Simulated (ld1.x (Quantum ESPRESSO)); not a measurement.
# Pseudopotential generation for dysprosium: PAW, PBE

Do these settings give a usable potential? It is generated, then checked for transferability, scattering, ghosts and hardness.

Program: ld1.x (Quantum ESPRESSO) 7.5. Reference atom: PBE, scalar-relativistic, spherical and spin-unpolarised. All values are calculated.

**1. The atom and the settings**

Typed settings, in words:

* element: dysprosium (Dy, Z = 66)
* type: PAW
* frozen core: [Kr] 4d10
* valence charge: 20
* reference configuration: 4f10 5s2 5p6 5d0 6s1.5 6p0 (charge +0.5)
* partial waves: 5s (bound): rcut 2.20, rcutus 2.60 bohr; 6s (bound): rcut 2.20, rcutus 2.60 bohr; 5p (bound): rcut 2.05, rcutus 2.15 bohr; 6p (bound, empty): rcut 2.05, rcutus 2.15 bohr; 5d (bound, empty): rcut 2.80, rcutus 3.40 bohr; 5d channel at 1.1 Ry: rcut 2.80, rcutus 3.40 bohr; 4f (bound): rcut 1.15, rcutus 1.25 bohr; 4f channel at 0.2 Ry: rcut 1.15, rcutus 1.25 bohr
* local potential: all-electron potential smoothed inside 1.55 bohr (lloc = -1)
* core correction: a·sin(br)/r model core inside 0.65 bohr
* augmentation charge: BESSEL, radius 1.10 bohr

**2. Generation**

Input file Dy.in:

```
 &input
   title='Dy', zed=66., rel=1, dft='PBE', iswitch=3,
   config='[Xe] 4f10 5d0 6s1.5 6p0',
   nld=4, rlderiv=3.70, eminld=-6.0, emaxld=5.0, deld=0.02
 /
 &inputp
   pseudotype=3, lpaw=.true., tm=.true., lloc=-1, rcloc=1.55,
   nlcc=.true., rcore=0.65,
   which_augfun='BESSEL', rmatch_augfun=1.10,
   file_pseudopw='Dy.UPF', file_wfcaegen='ae.wfc', file_wfcncgen='nc.wfc', file_beta='beta', file_chi='chi', file_wfcusgen='us.wfc'
 /
8
5S  1  0   2.00   0.00  2.20  2.60  0.0
6S  2  0   1.50   0.00  2.20  2.60  0.0
5P  2  1   6.00   0.00  2.05  2.15  0.0
6P  3  1   0.00   0.00  2.05  2.15  0.0
5D  3  2   0.00   0.00  2.80  3.40  0.0
5D  3  2   0.00   1.10  2.80  3.40  0.0
4F  4  3  10.00   0.00  1.15  1.25  0.0
4F  4  3   0.00   0.20  1.15  1.25  0.0
 &test
   configts(1)='4f10 5s2 5p6 5d0 6s1.5 6p0'
 /
```

Launch:

```
$ ld1.x < Dy.in > Dy.out
```

Output in Dy.out (without the banner and most projector matrices):

```text
     Program LD1 v.7.5
     --------------------------- All-electron run ----------------------------

     Dy
     scalar relativistic calculation

     atomic number is 66.00
     dft =PBE   lsd =0 sic =0 latt =0  beta=0.20 tr2=1.0E-14
     Exchange-correlation= PBE
                           (   1   4   3   4   0   0   0)
     mesh =1265 r(mesh) = 100.51885 a.u. xmin = -7.00 dx = 0.01250
     1 Ry =  13.60569312 eV, c = 137.03599908

     n l     nl                  e(Ry)          e(Ha)          e(eV)
     1 0     1S 1( 2.00)     -3944.3731     -1972.1865    -53665.9299
     2 0     2S 1( 2.00)      -657.0122      -328.5061     -8939.1068
     2 1     2P 1( 6.00)      -582.9345      -291.4672     -7931.2277
     3 0     3S 1( 2.00)      -146.4179       -73.2089     -1992.1169
     3 1     3P 1( 6.00)      -123.6813       -61.8407     -1682.7703
     4 0     4S 1( 2.00)       -29.1393       -14.5697      -396.4610
     4 1     4P 1( 6.00)       -21.6563       -10.8282      -294.6494
     3 2     3D 1(10.00)       -94.4654       -47.2327     -1285.2676
     5 0     5S 1( 2.00)        -3.8226        -1.9113       -52.0097
     5 1     5P 1( 6.00)        -2.0900        -1.0450       -28.4365
     4 2     4D 1(10.00)       -11.4707        -5.7354      -156.0675
     4 3     4F 1(10.00)        -0.4534        -0.2267        -6.1693
     5 2     5D 1( 0.00)        -0.2845        -0.1423        -3.8710
     6 0     6S 1( 1.50)        -0.4564        -0.2282        -6.2099
     6 1     6P 1( 0.00)        -0.2351        -0.1176        -3.1991

     final scf error:  9.1E-15 reached in  33 iterations

     Etot =  -24314.336114 Ry,  -12157.168057 Ha, -330813.395657 eV

     Ekin =   26234.601111 Ry,   13117.300555 Ha,  356939.931920 eV
     Encl =  -59490.766268 Ry,  -29745.383134 Ha, -809413.109496 eV
     Eh   =    9467.687274 Ry,    4733.843637 Ha,  128814.447635 eV
     Exc  =    -525.858231 Ry,    -262.929115 Ha,   -7154.665716 eV

     normalization and overlap integrals

     s(1S/1S) =  1.000000  <r> =   0.0211  <r2> =    0.0006  r(max) =   0.0134
     s(2S/2S) =  1.000000  <r> =   0.0898  <r2> =    0.0095  r(max) =   0.0760
     s(2P/2P) =  1.000000  <r> =   0.0795  <r2> =    0.0077  r(max) =   0.0614
     s(3S/3S) =  1.000000  <r> =   0.2345  <r2> =    0.0628  r(max) =   0.2145
     s(3P/3P) =  1.000000  <r> =   0.2334  <r2> =    0.0631  r(max) =   0.2118
     s(4S/4S) =  1.000000  <r> =   0.5299  <r2> =    0.3170  r(max) =   0.4955
     s(4P/4P) =  1.000000  <r> =   0.5616  <r2> =    0.3589  r(max) =   0.5145
     s(3D/3D) =  1.000000  <r> =   0.2121  <r2> =    0.0528  r(max) =   0.1734
     s(5S/5S) =  1.000000  <r> =   1.3012  <r2> =    1.9079  r(max) =   1.1593
     s(5P/5P) =  1.000000  <r> =   1.5453  <r2> =    2.7233  r(max) =   1.3302
     s(4D/4D) =  1.000000  <r> =   0.6098  <r2> =    0.4318  r(max) =   0.5341
     s(4F/4F) =  1.000000  <r> =   0.8785  <r2> =    1.0757  r(max) =   0.5408
     s(5D/5D) =  1.000000  <r> =   3.0575  <r2> =   11.6079  r(max) =   2.0603
     s(6S/6S) =  1.000000  <r> =   3.8973  <r2> =   17.1924  r(max) =   3.3546
     s(6P/6P) =  1.000000  <r> =   5.2507  <r2> =   31.3094  r(max) =   4.4720

     ------------------------ End of All-electron run ------------------------

     --------------------- Generating PAW atomic setup --------------------

      Generating local potential from pseudized AE potential:
      Matching radius rcloc =   1.5500

      Local pseudo, rcloc= 1.545 Estimated cut-off energy=    10.36 Ry

      Computing core charge for nlcc:

       r > 0.65 : true rho core
       r < 0.65 : rho core = a sin(br)/r    a=  77.98  b=   3.82

      Integrated core pseudo-charge :  19.92
      Wfc-us  5S rcutus= 2.613  Estimated cut-off energy=     8.51 Ry
      Wfc-us  6S rcutus= 2.613  Estimated cut-off energy=    17.36 Ry
      Wfc-us  5P rcutus= 2.139  Estimated cut-off energy=    18.18 Ry
      Wfc-us  6P rcutus= 2.139  Estimated cut-off energy=    31.42 Ry
      Wfc-us  5D rcutus= 3.440  Estimated cut-off energy=     9.69 Ry
      Wfc-us  5D rcutus= 3.440  Estimated cut-off energy=     8.58 Ry
      Wfc-us  4F rcutus= 1.265  Estimated cut-off energy=    98.92 Ry
      Wfc-us  4F rcutus= 1.265  Estimated cut-off energy=   107.56 Ry

     Required augmentation: BESSEL   radius:    1.100000
     Suggested rho cutoff for augmentation: 127.12 Ry

     Estimated PAW energy = -776.946969 Ryd

     The PAW screened D coefficients
     2.89622     5.53496     0.00000     0.00000     0.00000     0.00000
     0.00000     0.00000
     5.53496     5.54587     0.00000     0.00000     0.00000     0.00000
     0.00000     0.00000
     0.00000     0.00000     2.01687     0.80822     0.00000     0.00000
     0.00000     0.00000
     0.00000     0.00000     0.80822     0.27196     0.00000     0.00000
     0.00000     0.00000
     0.00000     0.00000     0.00000     0.00000    -0.07061     0.00413
     0.00000     0.00000
     0.00000     0.00000     0.00000     0.00000     0.00413     0.19934
     0.00000     0.00000
     0.00000     0.00000     0.00000     0.00000     0.00000     0.00000
    -3.32632    -1.74852
     0.00000     0.00000     0.00000     0.00000     0.00000     0.00000
    -1.74852    -0.91048

     The PAW descreened D coefficients (US)
     6.89773    -3.37452     0.00000     0.00000     0.00000     0.00000
     0.00000     0.00000
    -3.37452    -4.27162     0.00000     0.00000     0.00000     0.00000
     0.00000     0.00000
     0.00000     0.00000     0.16874    -0.62949     0.00000     0.00000
     0.00000     0.00000
     0.00000     0.00000    -0.62949    -0.38944     0.00000     0.00000
     0.00000     0.00000
     0.00000     0.00000     0.00000     0.00000     5.49374     5.83405
     0.00000     0.00000
     0.00000     0.00000     0.00000     0.00000     5.83405     4.46083
     0.00000     0.00000
     0.00000     0.00000     0.00000     0.00000     0.00000     0.00000
     5.11316     3.17038
     0.00000     0.00000     0.00000     0.00000     0.00000     0.00000
     3.17038     1.95786

     ------------------- End of pseudopotential generation -------------------

     [... the all-electron block is printed once more ...]


     Computing logarithmic derivative in   3.68443
     Computing logarithmic derivative in   3.68443
     Computing the partial wave expansion
     R is outside the sphere for l=    0 j= 0.00
     R is outside the sphere for l=    0 j= 0.00
     R is outside the sphere for l=    1 j= 0.00
     R is outside the sphere for l=    1 j= 0.00
     R is outside the sphere for l=    2 j= 0.00
     R is outside the sphere for l=    2 j= 0.00
     R is outside the sphere for l=    3 j= 0.00
     R is outside the sphere for l=    3 j= 0.00

     ---------------------- Testing the pseudopotential ----------------------

     Dy
     scalar relativistic calculation

     atomic number is 66.00   valence charge is 20.00
     dft = SLA  PW   PBX  PBC   lsd =0 sic =0 latt =0  beta=0.20 tr2=1.0E-14
     mesh =1265 r(mesh) = 100.51885 xmin = -7.00 dx = 0.01250

     n l     nl             e AE (Ry)        e PS (Ry)    De AE-PS (Ry)
     4 3     4F   1(10.00)       -0.45344       -0.45356        0.00012
     1 0     5S   1( 2.00)       -3.82265       -3.82272        0.00007
     2 1     5P   1( 6.00)       -2.09004       -2.09008        0.00004
     3 2     5D   1( 0.00)       -0.28451       -0.28455        0.00004
     2 0     6S   1( 1.50)       -0.45642       -0.45642        0.00000
     3 1     6P   1( 0.00)       -0.23513       -0.23515        0.00002

     eps = 1.0E-14  iter = 25

     Etot =  -24314.336114 Ry,  -12157.168057 Ha, -330813.395657 eV
     Etotps =  -776.946986 Ry,    -388.473493 Ha,  -10570.902267 eV

     Ekin =     561.866050 Ry,     280.933025 Ha,    7644.577059 eV
     Encl =   -1092.014663 Ry,    -546.007332 Ha,  -14857.616391 eV
     Ehrt =     279.059514 Ry,     139.529757 Ha,    3796.798109 eV
     Ecxc =    -525.857887 Ry,    -262.928944 Ha,   -7154.661043 eV
     (Ecc =     -64.192077 Ry,     -32.096038 Ha,    -873.377694 eV)

     ---------------------- End of pseudopotential test ----------------------
```

Wall time 1.8 s (1 thread of Neoverse-V2, shared host). (Generation and the later configuration tests together.)

Partial waves on a coarse radial grid (AE all-electron, PS pseudo):

```
r (bohr)    6p AE    6p PS    6s AE    6s PS
   0.170  -0.0784  -0.0197   0.1104   0.2854
   0.340   0.0774  -0.0728  -0.1189   0.5331
   0.510   0.0998  -0.1435  -0.1140   0.7121
   0.680  -0.0132  -0.2115   0.0780   0.8030
   0.850  -0.1257  -0.2588   0.2229   0.8008
   1.020  -0.1901  -0.2742   0.2653   0.7148
   1.190  -0.2056  -0.2565   0.2257   0.5654
   1.360  -0.1842  -0.2121   0.1372   0.3794
   1.530  -0.1389  -0.1514   0.0270   0.1840
   1.700  -0.0803  -0.0840  -0.0869   0.0017
   1.870  -0.0156  -0.0161  -0.1939  -0.1530
   2.040   0.0500   0.0500  -0.2883  -0.2747
   2.210   0.1136   0.1136  -0.3681  -0.3658
   2.380   0.1732   0.1732  -0.4329  -0.4330
   2.550   0.2278   0.2278  -0.4836  -0.4837
   2.720   0.2770   0.2770  -0.5215  -0.5215
   2.890   0.3206   0.3206  -0.5481  -0.5481
   3.060   0.3587   0.3587  -0.5649  -0.5649
   3.230   0.3914   0.3914  -0.5734  -0.5734
   3.400   0.4190   0.4190  -0.5748  -0.5748
   3.570   0.4415   0.4415  -0.5701  -0.5701
   3.740   0.4594   0.4594  -0.5604  -0.5604
   3.910   0.4728   0.4728  -0.5466  -0.5466
   4.080   0.4820   0.4820  -0.5293  -0.5293
   4.250   0.4875   0.4875  -0.5095  -0.5095
   4.420   0.4895   0.4895  -0.4877  -0.4877
```

**3. Testing the new file in other configurations**

Input file Dy.test.in:

```
 &input
   title='Dy', zed=66., rel=1, dft='PBE', iswitch=2,
   config='[Xe] 4f10 5d0 6s1.5 6p0'
 /
 &test
   file_pseudo='Dy.UPF', nconf=8,
   configts(1)='4f10 5s2 5p6 5d0 6s1.5 6p0',
   configts(2)='4f10 5s2 5p6 5d0 6s2 6p0',
   configts(3)='4f10 5s2 5p6 5d0 6s1 6p0',
   configts(4)='4f10 5s2 5p6 5d0 6s0 6p0',
   configts(5)='4f9 5s2 5p6 5d0 6s2 6p0',
   configts(6)='4f10 5s2 5p6 5d0.5 6s1.5 6p0',
   configts(7)='4f10 5s2 5p5 5d0 6s2 6p0',
   configts(8)='4f10 5s2 5p6 5d0 6s1 6p1'
 /
```

Launch:

```
$ ld1.x < Dy.test.in > Dy.test.out
```

Dy.test.out, the pseudopotential blocks:

```text
     ---------------------- Testing the pseudopotential ----------------------

     Dy
     scalar relativistic calculation

     atomic number is 66.00   valence charge is 20.00
     dft =SLA  PW   PBX  PBC   lsd =0 sic =0 latt =0  beta=0.20 tr2=1.0E-14
     mesh =1265 r(mesh) = 100.51885 xmin = -7.00 dx = 0.01250

     n l     nl             e AE (Ry)        e PS (Ry)    De AE-PS (Ry)
     4 3     4F   1(10.00)       -0.45344       -0.45356        0.00012
     1 0     5S   1( 2.00)       -3.82265       -3.82272        0.00007
     2 1     5P   1( 6.00)       -2.09004       -2.09008        0.00004
     3 2     5D   1( 0.00)       -0.28451       -0.28455        0.00004
     2 0     6S   1( 1.50)       -0.45642       -0.45642        0.00000
     3 1     6P   1( 0.00)       -0.23513       -0.23515        0.00002

     eps = 7.3E-15  iter = 26

     Etot =  -24314.336114 Ry,  -12157.168057 Ha, -330813.395658 eV
     Etotps =  -776.946986 Ry,    -388.473493 Ha,  -10570.902258 eV

     Ekin =     561.866050 Ry,     280.933025 Ha,    7644.577052 eV
     Encl =   -1092.014662 Ry,    -546.007331 Ha,  -14857.616373 eV
     Ehrt =     279.059514 Ry,     139.529757 Ha,    3796.798105 eV
     Ecxc =    -525.857887 Ry,    -262.928944 Ha,   -7154.661043 eV
     (Ecc =     -64.192077 Ry,     -32.096038 Ha,    -873.377694 eV)

     ---------------------- End of pseudopotential test ----------------------
```

7 tests gave no usable energy difference (4f10 5s2 5p6 5d0 6s2 6p0; 4f10 5s2 5p6 5d0 6s1 6p0; 4f10 5s2 5p6 5d0 6s0 6p0; 4f9 5s2 5p6 5d0 6s2 6p0; others); the test run stopped with "negative rho".

**4. Logarithmic derivatives**

Taken from the files of the generation run. The phase is arctan(r·u′/u) with u = r·R, unwrapped, with energies in Ry. A pole is an energy at which the radial function vanishes at the test radius. The pseudo phase is shifted by a multiple of π to meet the all-electron one at the reference energy. Levels narrower than the energy grid can be missing from the poles. Left out: s, where the overlap operator is not positive , so their phases aren't trusted. The last column is the largest difference on the grid between −1 and +1 Ry.

| channel | radius (bohr) | reference (Ry) | poles AE | poles PS | window around the reference with phases within 0.05 rad (Ry) | largest difference near zero (rad) |
| --- | --- | --- | --- | --- | --- | --- |
| p | 3.68 | -0.24 | -2.07, 1.45 | -2.07, 1.46 | below 3.4 | 0.000 |
| d | 3.68 | -0.28 | 0.04, 3.11 | 0.04, 2.81 | below 3.0 | 0.002 |
| f | 3.68 | -0.45 | -0.45, 2.04 | -0.45, 2.04 | the whole range | 0.000 |

Phases (rad) along the scan:

```
E (Ry)    d AE    d PS    p AE    p PS
 -6.00   1.458   1.457   1.454   1.454
 -5.48   1.452   1.452   1.448   1.448
 -4.96   1.446   1.445   1.441   1.441
 -4.44   1.438   1.438   1.432   1.432
 -3.92   1.429   1.429   1.421   1.421
 -3.40   1.418   1.417   1.407   1.407
 -2.88   1.403   1.402   1.386   1.386
 -2.36   1.383   1.382   1.341   1.341
 -1.84   1.353   1.352  -1.764  -1.764
 -1.32   1.300   1.298  -1.840  -1.840
 -0.80   1.157   1.155  -1.958  -1.958
 -0.28  -0.809  -0.809  -2.357  -2.357
  0.24  -1.688  -1.690  -4.016  -4.016
  0.76  -1.946  -1.947  -4.540  -4.540
  1.28  -3.023  -3.027  -4.682  -4.682
  1.80  -4.364  -4.380  -4.763  -4.763
  2.32  -4.589  -4.611  -4.840  -4.840
  2.84  -4.679  -4.719  -4.964  -4.960
  3.36  -4.739  -4.832  -5.395  -5.364
  3.88  -4.795  -5.291  -7.211  -7.163
  4.40  -4.873  -7.539  -7.631  -7.620
  4.92  -5.056  -7.743  -7.743  -7.736
```

**5. Cutoff and ghost test in a Bessel basis**

This step uses the generator's waves and projectors in a separate script. Basis: spherical Bessel functions vanishing at 20 bohr, q² up to the cutoff; potential fixed at the reference.

No cutoffs are read. The overlap operator is not positive in s (lowest eigenvalue -0.045), so the test is not defined there. The ghost test is not conclusive.

**6. Results**

| quantity | value |
| --- | --- |
| cutoffs | not determined |
| bound ghosts | not determined |
| configuration tests | no usable energy difference |
| largest phase difference near zero energy, channels read | 0.002 rad |
| lowest eigenvalue of the overlap (Bessel basis) | -0.045 (s) |

What this shows: The overlap operator is not positive definite in s, so a plane-wave run would break down once the basis is large enough. The test run broke off, so later configurations gave nothing; no test gave an energy difference. No cutoffs are read. Ghosts could not be judged. Near zero energy the phases of the channels with partial waves that could be evaluated agree within 0.002 rad. All of this concerns the isolated atom, not yet a solid.
